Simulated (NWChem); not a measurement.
**the pair CH2InN···SOF2, step by step**

We compute the energy (singlet CH2F2InNOS, r2SCAN-D3(BJ)/3-21G), then the energy (singlet CH2InN, r2SCAN-D3(BJ)/3-21G), then a single-point energy (singlet SOF2, r2SCAN-D3(BJ)/3-21G), then a single-point energy (singlet CH2InN, r2SCAN-D3(BJ)/3-21G), then the energy (singlet SOF2, r2SCAN-D3(BJ)/3-21G) of CH2F2InNOS and its partners. 

The calculation is run with NWChem 7.3.0.

## (1) The structure to begin with

The species is CH2F2InNOS (9 atoms), meant as a singlet with charge 0. The two molecules were placed rigidly side by side, at 1 times their contact distance; the pair isn't optimised.

Bond lengths: N1–C2 1.154 Å, C2–In3 2.136 Å, O6–S7 1.419 Å, S7–F8 1.588 Å, S7–F9 1.588 Å, In3–H4 1.704 Å, In3–H5 1.704 Å. Angles: N1–C2–In3 180.0°, O6–S7–F8 106.5°, O6–S7–F9 106.4°, F8–S7–F9 93.0°, C2–In3–H4 114.3°, C2–In3–H5 114.4°, H4–In3–H5 131.3°.

## (2) The energy at r2SCAN-D3(BJ)/3-21G (run 1)

nw.nw reads:

```
start nw
memory stack 880 mb heap 220 mb global 1100 mb
charge 0
geometry units au noautosym nocenter noautoz
  N      0.25492405    -3.58632224     3.02409092
  C      0.13643823    -1.92128455     1.61983544
  In    -0.08239206     1.16029184    -0.97834901
  H     -1.95170914     0.60603517    -3.54062866
  H      1.64273892     3.74127978    -0.12494869
  O     -4.66072603    -5.21426460    -5.46155416
  S     -4.85873153    -7.07660860    -3.54259398
  F     -3.29025885    -6.05196130    -1.19867218
  F     -2.82041624    -9.18199027    -4.18823780
end
basis spherical bse
  * library 3-21G
end
dft
  xc r2scan
  mult 1
  disp vdw 4
  grid fine
  convergence energy 1e-08
  maxiter 100
  mulliken
  noprint "final vectors analysis"
end
task dft energy
```

The run is started by

```bash
$ nwchem nw.nw > nw.out
```

The log of the run:

```text
[...]
          Wavefunction type:  closed shell.
          No. of atoms     :     9
          No. of electrons :   106
[...]
          Charge           :     0
          Spin multiplicity:     1
[...]
          AO basis - number of functions:    93
[...]
              XC Information
              --------------
                      r^2SCAN Method XC Functional
               r^2SCAN metaGGA Exchange Functional  1.000
                     r^2SCAN Correlation Potential  1.000
[...]
 d= 0,ls=0.0,diis     1  -6479.5845753321 -7.15D+03  3.26D-02  2.04D+00     1.8
[...]
 d= 0,ls=0.0,diis    12  -6479.8547589334 -3.38D-09  5.56D-07  3.77D-09    15.6
         Total DFT energy =    -6479.854758933382
      One electron energy =   -10277.377756352171
           Coulomb energy =     3353.701123925372
    Exchange-Corr. energy =     -224.048550701853
 Nuclear repulsion energy =      667.872404692182
    Dispersion correction =       -0.001980496911
[...]
      Total Density - Mulliken Population Analysis
     ---------------------------------------------
    Atom       Charge   Shell Charges
 -----------   ------   -------------------------------------------------------
    1 N    7     7.42   1.99  0.43  1.70  1.55  1.76
    2 C    6     6.06   1.99  0.43  1.56  0.86  1.23
    3 In  49    48.29   2.00  2.00  6.00  2.00  5.99  2.00  5.94  0.84  1.02  0.27  0.28  9.99  9.95
    4 H    1     1.12   0.39  0.73
    5 H    1     1.13   0.39  0.74
    6 O    8     8.63   1.99  0.44  2.09  1.58  2.54
    7 S   16    14.65   2.00  1.96  5.87  1.20  2.30  0.57  0.76
    8 F    9     9.34   1.98  0.46  2.46  1.55  2.89
    9 F    9     9.36   1.98  0.45  2.46  1.55  2.90
[...]
```

Wall time 17 s (1 thread of Intel Xeon Platinum 8488C (Sapphire Rapids), shared host); peak memory 0.12 GiB.

## (3) CH2InN: a single-point energy at r2SCAN-D3(BJ)/3-21G (run 2)

geom.nw reads:

```
start geom
title "CH2InN r2SCAN"
memory 2200 mb

geometry units angstroms noautosym nocenter noautoz
 N        0.134900      -1.897800       1.600280
 C        0.072200      -1.016700       0.857180
 In      -0.043600       0.614000      -0.517720
 H       -1.032800       0.320700      -1.873620
 H        0.869300       1.979800      -0.066120
end

basis "ao basis" spherical bse
 * library 3-21G
end

dft
 xc r2scan
 disp vdw 4
 grid fine
 convergence energy 1e-08
 iterations 100
 mulliken
 print low
end

task dft energy
```

The run is started by

```bash
$ nwchem geom.nw > geom.out
```

The log of the run:

```text
[...]
 d= 0,ls=0.0,diis     1  -5810.4888021745 -5.99D+03  2.54D-02  4.90D-01     0.8
[...]
 d= 0,ls=0.0,diis    11  -5810.5520583399 -3.28D-10  1.31D-07  5.34D-11     5.7
         Total DFT energy =    -5810.552058339896
      One electron energy =    -8380.436247243397
           Coulomb energy =     2557.331293507240
    Exchange-Corr. energy =     -168.995780127721
 Nuclear repulsion energy =      181.549423548763
    Dispersion correction =       -0.000748024781
[...]
      Total Density - Mulliken Population Analysis
     ---------------------------------------------
    Atom       Charge   Shell Charges
 -----------   ------   -------------------------------------------------------
    1 N    7     7.41   1.99  0.43  1.69  1.55  1.75
    2 C    6     6.06   1.99  0.43  1.56  0.86  1.23
    3 In  49    48.27   2.00  2.00  6.00  2.00  5.99  2.00  5.94  0.84  1.02  0.26  0.26  9.99  9.95
    4 H    1     1.13   0.39  0.74
    5 H    1     1.13   0.39  0.74
[...]
```

It took 6.6 s on 1 thread of Intel Xeon Platinum 8488C (Sapphire Rapids), shared host; peak memory 0.12 GiB.

## (4) SOF2: a single-point energy at r2SCAN-D3(BJ)/3-21G (run 3)

test.nw reads:

```
start test
title "F2OS"
memory total 2200 mb

geometry units au noautosym nocenter noautoz
  O  -4.66072603 -5.21426460 -5.46155416
  S  -4.85873153 -7.07660860 -3.54259398
  F  -3.29025885 -6.05196130 -1.19867218
  F  -2.82041624 -9.18199027 -4.18823780
end

basis spherical bse
  O library 3-21G
  S library 3-21G
  F library 3-21G
end

dft
  xc r2scan
  disp vdw 4
  grid fine
  convergence energy 1e-08
  iterations 100
  mulliken
  noprint "final vectors analysis"
end

task dft
```

The run is started by

```bash
$ nwchem test.nw > test.out
```

The log of the run:

```text
[...]
          Wavefunction type:  closed shell.
          No. of atoms     :     4
          No. of electrons :    42
[...]
          Charge           :     0
          Spin multiplicity:     1
[...]
          AO basis - number of functions:    40
[...]
              XC Information
              --------------
                      r^2SCAN Method XC Functional
               r^2SCAN metaGGA Exchange Functional  1.000
                     r^2SCAN Correlation Potential  1.000
[...]
 d= 0,ls=0.0,diis     1   -669.0914566142 -8.63D+02  6.91D-02  1.55D+00     0.3
[...]
 d= 0,ls=0.0,diis    10   -669.2981982403 -1.71D-09  1.04D-06  2.24D-09     2.2
         Total DFT energy =     -669.298198240267
      One electron energy =    -1311.776470080977
           Coulomb energy =      503.610862709375
    Exchange-Corr. energy =      -55.061934147985
 Nuclear repulsion energy =      193.929818057673
    Dispersion correction =       -0.000474778353
[...]
      Total Density - Mulliken Population Analysis
     ---------------------------------------------
    Atom       Charge   Shell Charges
 -----------   ------   -------------------------------------------------------
    1 O    8     8.62   1.99  0.44  2.09  1.58  2.53
    2 S   16    14.66   2.00  1.96  5.87  1.20  2.30  0.57  0.76
    3 F    9     9.36   1.98  0.45  2.46  1.55  2.91
    4 F    9     9.36   1.98  0.45  2.46  1.55  2.91
[...]
```

Wall time 2.9 s (1 thread of Intel Xeon Platinum 8488C (Sapphire Rapids), shared host); peak memory 0.12 GiB.

## (5) CH2InN among ghost functions: a single-point energy at r2SCAN-D3(BJ)/3-21G (with ghost functions) (run 4)

work.nw reads:

```
start work
memory total 2200 mb
charge 0
geometry units angstroms noautosym nocenter noautoz
   N     0.134900   -1.897800    1.600280
   C     0.072200   -1.016700    0.857180
   In   -0.043600    0.614000   -0.517720
   H    -1.032800    0.320700   -1.873620
   H     0.869300    1.979800   -0.066120
   bqO     -2.466350    -2.759270    -2.890130
   bqS     -2.571130    -3.744780    -1.874660
   bqF     -1.741130    -3.202560    -0.634310
   bqF     -1.492500    -4.858900    -2.216320
end
basis spherical bse
   N library 3-21G
   C library 3-21G
   In library 3-21G
   H library 3-21G
   bqO library O 3-21G
   bqS library S 3-21G
   bqF library F 3-21G
end
dft
   xc r2scan
   disp vdw 4
   grid fine
   convergence energy 1e-08
   iterations 100
   mulliken
   print low
end
task dft energy
```

The run is started by

```bash
$ nwchem work.nw > work.out
```

The log of the run:

```text
[...]
 d= 0,ls=0.0,diis     1  -5810.4891378495 -5.99D+03  1.45D-02  4.90D-01     1.6
[...]
 d= 0,ls=0.0,diis    11  -5810.5523946553 -2.66D-10  7.46D-08  5.39D-11    13.4
         Total DFT energy =    -5810.552394655280
      One electron energy =    -8380.426323218144
           Coulomb energy =     2557.320465031204
    Exchange-Corr. energy =     -168.995211992322
 Nuclear repulsion energy =      181.549423548763
    Dispersion correction =       -0.000748024781
[...]
      Total Density - Mulliken Population Analysis
     ---------------------------------------------
    Atom       Charge   Shell Charges
 -----------   ------   -------------------------------------------------------
    1 N    7     7.41   1.99  0.43  1.69  1.55  1.75
    2 C    6     6.06   1.99  0.43  1.56  0.86  1.23
    3 In  49    48.27   2.00  2.00  6.00  2.00  5.99  2.00  5.94  0.84  1.02  0.26  0.26  9.99  9.95
    4 H    1     1.13   0.39  0.74
    5 H    1     1.13   0.39  0.74
    6 X    0     0.00  -0.00 -0.00 -0.00 -0.00  0.00
    7 X    0     0.00  -0.00 -0.00 -0.00 -0.00 -0.00  0.00  0.00
    8 X    0     0.00  -0.00 -0.00 -0.00  0.00  0.00
    9 X    0    -0.00   0.00  0.00  0.00 -0.00 -0.00
[...]
```

It took 14 s on 1 thread of Intel Xeon Platinum 8488C (Sapphire Rapids), shared host; peak memory 0.13 GiB.

## (6) SOF2 among ghost functions: a single-point energy at r2SCAN-D3(BJ)/3-21G (with ghost functions) (run 5)

work.nw reads:

```
start work
memory stack 880 mb heap 220 mb global 1100 mb

geometry units angstroms noautosym nocenter noautoz
   O     -2.466350    -2.759270    -2.890130
   S     -2.571130    -3.744780    -1.874660
   F     -1.741130    -3.202560    -0.634310
   F     -1.492500    -4.858900    -2.216320
   bqN      0.134900    -1.897800     1.600280
   bqC      0.072200    -1.016700     0.857180
   bqIn    -0.043600     0.614000    -0.517720
   bqH     -1.032800     0.320700    -1.873620
   bqH      0.869300     1.979800    -0.066120
end

basis "ao basis" spherical bse
   O library 3-21G
   S library 3-21G
   F library 3-21G
   bqN library N 3-21G
   bqC library C 3-21G
   bqIn library In 3-21G
   bqH library H 3-21G
end

dft
   xc r2scan
   mult 1
   disp vdw 4
   grid fine
   convergence energy 1e-08
   iterations 100
   mulliken
   print low
end

task dft energy
```

The run is started by

```bash
$ nwchem work.nw > work.out
```

The log of the run:

```text
[...]
 d= 0,ls=0.0,diis     1   -669.0951302640 -8.63D+02  2.98D-02  1.55D+00     1.4
[...]
 d= 0,ls=0.0,diis    10   -669.3019722231 -7.99D-10  8.14D-07  1.27D-08    11.7
         Total DFT energy =     -669.301972223067
      One electron energy =    -1311.670144177242
           Coulomb energy =      503.491327835815
    Exchange-Corr. energy =      -55.052513065932
 Nuclear repulsion energy =      193.929831962648
    Dispersion correction =       -0.000474778355
[...]
      Total Density - Mulliken Population Analysis
     ---------------------------------------------
    Atom       Charge   Shell Charges
 -----------   ------   -------------------------------------------------------
    1 O    8     8.62   1.99  0.44  2.08  1.58  2.53
    2 S   16    14.65   2.00  1.96  5.87  1.20  2.30  0.57  0.76
    3 F    9     9.35   1.98  0.45  2.46  1.55  2.90
    4 F    9     9.36   1.98  0.45  2.46  1.55  2.90
    5 X    0    -0.00   0.00  0.00 -0.00 -0.00  0.00
    6 X    0     0.00  -0.00 -0.00 -0.00  0.00  0.00
    7 X    0     0.02  -0.00 -0.00 -0.00 -0.00 -0.00  0.00 -0.00 -0.00 -0.00  0.00  0.02 -0.00 -0.00
    8 X    0    -0.00   0.00 -0.00
    9 X    0    -0.00  -0.00 -0.00
[...]
```

It took 13 s on 1 thread of Intel Xeon Platinum 8488C (Sapphire Rapids), shared host; peak memory 0.12 GiB.

## (7) What came out

| quantity | value |
| --- | --- |
| run 1, r2SCAN-D3(BJ)/3-21G: total energy | -6479.85476 Eh |
| run 1, r2SCAN-D3(BJ)/3-21G: dipole moment | 2.89 D |
| run 1, r2SCAN-D3(BJ)/3-21G: dispersion energy | -5.20 kJ/mol |
| CH2InN: total energy | -5810.55206 Eh |
| CH2InN: dispersion energy | -1.96 kJ/mol |
| SOF2: total energy | -669.29820 Eh |
| SOF2: dipole moment | 2.00 D |
| SOF2: dispersion energy | -1.25 kJ/mol |
| CH2InN among ghost functions: total energy | -5810.55239 Eh |
| CH2InN among ghost functions: dispersion energy | -1.96 kJ/mol |
| SOF2 among ghost functions: total energy | -669.30197 Eh |
| SOF2 among ghost functions: dispersion energy | -1.25 kJ/mol |
| interaction energy of the rigid parts CH2InN and SOF2 (parts in their own basis; closest atoms 3.20 Å apart) | -0.123 eV |
| interaction energy of the rigid parts CH2InN and SOF2 (parts in the whole basis, counterpoise; closest atoms 3.20 Å apart) | -0.011 eV |

The interaction energy of the rigid parts CH2InN and SOF2 (parts in their own basis; closest atoms 3.20 Å apart) is −0.12 eV (−11.8 kJ/mol): the parts attract. Without counterpoise this holds the superposition error of the basis. The interaction energy of the rigid parts CH2InN and SOF2 (parts in the whole basis, counterpoise; closest atoms 3.20 Å apart) is −0.01 eV (−0.2 kcal/mol). The basis-set superposition error is 10.8 kJ/mol. Relativity is left out (run 1, r2SCAN-D3(BJ)/3-21G) although the molecule holds a heavy atom. Mulliken charges (CH2InN) run from -0.41 on N1 to +0.73 on In3. Relativity is left out (CH2InN) although the molecule holds a heavy atom.
